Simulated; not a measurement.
**C3H4SSi: single point in a Gaussian basis**

Aim: a single point in a Gaussian basis, for C3H4SSi, run from a script. SMILES: C#C[SiH]1CS1.

Computed with an electronic-structure code, driven from Python. Level of theory: r2SCAN/STO-3G.

**1. Starting point**

Bond lengths: C1–C2 1.239 Å, C2–Si3 1.856 Å, Si3–C4 1.897 Å, Si3–S5 2.209 Å, C4–S5 1.673 Å, C1–H6 1.015 Å, Si3–H7 1.440 Å, C4–H8 1.060 Å, C4–H9 1.058 Å. Angles (14 of 15 angles, heavy atoms first): C1–C2–Si3 177.9°, C2–Si3–C4 118.3°, C2–Si3–S5 106.0°, C4–Si3–S5 47.4°, Si3–C4–S5 76.2°, Si3–S5–C4 56.5°, C2–C1–H6 174.2°, C2–Si3–H7 120.4°, C4–Si3–H7 120.3°, S5–Si3–H7 105.0°, Si3–C4–H8 115.8°, Si3–C4–H9 110.9°, S5–C4–H8 118.2°, S5–C4–H9 114.7°.

The script holds or builds the structure itself.

**2. Script**

File run_energy.py:

```python
"""Electronic structure of the C3H4SSi molecule."""

import dft as az
import numpy as np

GEOMETRY = """
C    -0.84680   -2.10050    1.40350
C    -0.77520   -1.05550    0.74140
Si   -0.60400    0.49420   -0.26540
C     1.08420    0.88160   -1.03860
S     1.19270    1.52450    0.50260
H    -0.99850   -2.92590    1.97430
H    -1.64150    1.49310   -0.24930
H     1.68720    0.04290   -1.27470
H     0.99050    1.59930   -1.81080
"""

mol = az.Crystal.molecule()
for line in GEOMETRY.strip().splitlines():
    symbol, *xyz = line.split()
    mol = mol.atom(symbol, [float(v) for v in xyz])

model = mol.calculation().basis(gaussian="STO-3G").functional("r2scan").accuracy("medium").forces()
trace = []
result = model.session().plan().execute(on_event=trace.append)
r = result.report
for event in trace:
    if event["event"] == "mean_field_evaluation" and event["data"]["evaluation"] <= 25:
        print("pass {evaluation:3d}  E = {energy_ev:.6f} eV  gradient {gradient_ev:.1e}".format(**event["data"]))

print("reference energy %16.6f eV" % r["reference_energy_ev"])
print("total energy     %16.6f eV" % r["free_energy_ev"])
print("occupied orbitals outside the frozen core (up, down):", r["n_occupied"], " frozen:", r["n_frozen"], " virtual:", r["n_virtual"])

field = r["mean_field"]
print("<S^2> =", round(abs(field["state"]["spin_squared"]), 4), " all-electron relativity setting:", field["relativity"])
print("passes:", field["passes"])
if "symmetry" in field:
    print("occupied orbitals by irrep:", field["symmetry"]["occupied"])

symbols = [site.symbol for site in mol.cartesian_sites]
forces = np.array(r["forces_ev_ang"])
print("largest force", round(float(np.linalg.norm(forces, axis=1).max()), 4), "eV/A, rms", round(float(np.sqrt((forces ** 2).mean())), 4))

charges = r["charge_distribution"]
print("dipole moment", round(4.803205 * float(np.linalg.norm(charges["dipole_moment_e_ang"])), 3), "D")
print("Mulliken:", [(s, round(q, 3)) for s, q in zip(symbols, charges["mulliken_charges_e"])])
```

**3. What the engine is handed**

The package turns the script's settings into the engine's input:

```yaml
crystal:
  periodic: [false, false, false]
  atoms:
    - { symbol: C, position_ang: [-0.8468, -2.1005, 1.4035] }
    - { symbol: C, position_ang: [-0.7752, -1.0555, 0.7414] }
    - { symbol: Si, position_ang: [-0.604, 0.4942, -0.2654] }
    - { symbol: C, position_ang: [1.0842, 0.8816, -1.0386] }
    - { symbol: S, position_ang: [1.1927, 1.5245, 0.5026] }
    - { symbol: H, position_ang: [-0.9985, -2.9259, 1.9743] }
    - { symbol: H, position_ang: [-1.6415, 1.4931, -0.2493] }
    - { symbol: H, position_ang: [1.6872, 0.0429, -1.2747] }
    - { symbol: H, position_ang: [0.9905, 1.5993, -1.8108] }
accuracy: medium
basis:
  gaussian:
    orbitals: STO-3G
hamiltonian:
  xc: r2scan
output:
  forces: true
```

**4. The run**

Started as:

```
$ python run_energy.py
```

The program printed:

```text
pass   1  E = -21631.597220 eV  gradient 2.1e+01
pass   2  E = -21628.194203 eV  gradient 3.5e+01
pass   3  E = -21633.012611 eV  gradient 1.1e+01
pass   4  E = -21633.297319 eV  gradient 5.1e+00
pass   5  E = -21633.375247 eV  gradient 1.0e+00
pass   6  E = -21633.379827 eV  gradient 2.3e-01
pass   7  E = -21633.270133 eV  gradient 2.8e-01
pass   8  E = -21633.270395 eV  gradient 6.2e-02
pass   9  E = -21633.270407 eV  gradient 1.7e-02
pass  10  E = -21633.270408 eV  gradient 1.7e-03
pass  11  E = -21633.270408 eV  gradient 1.7e-03
pass  12  E = -21633.270408 eV  gradient 1.2e-04
pass  13  E = -21633.270408 eV  gradient 1.5e-05
pass  14  E = -21633.270408 eV  gradient 1.5e-05
reference energy    -21633.270414 eV
total energy        -21633.270414 eV
occupied orbitals outside the frozen core (up, down): [26, 26]  frozen: 0  virtual: [11, 11]
<S^2> = 0.0  all-electron relativity setting: none
passes: {'evaluations': 13, 'products': 10}
occupied orbitals by irrep: [{'A': 26}, {'A': 26}]
largest force 6.8023 eV/A, rms 2.0627
dipole moment 1.596 D
Mulliken: [('C', -0.152), ('C', -0.22), ('Si', 0.562), ('C', -0.4), ('S', -0.016), ('H', 0.121), ('H', -0.076), ('H', 0.093), ('H', 0.088)]
```

Wall time 3.3 s (1 thread of Arm Neoverse V2, shared host); peak memory 0.18 GiB.

Lines on the test bed's own set-up are left out of the output.

**5. What the engine kept of the run**

From the engine's report, whether the script printed it or not:

```
             item         value
SCF cycles in all            14
         orbitals            37
total energy (eV)  -21633.27041
```

**6. What came out**

| quantity | value |
| --- | --- |
| total energy | -21633.2704 eV |
| largest force | 6.802 eV/Å |
| dipole moment | 1.60 D |

**Reading.** Forces reach 6.80 eV/Å, so the atoms aren't at rest. The geometry is a force-field or estimated start, not a minimum of this method, and the basis set is short of its limit. Early passes use coarser integrals and grids, so their energies can't be compared with the last.
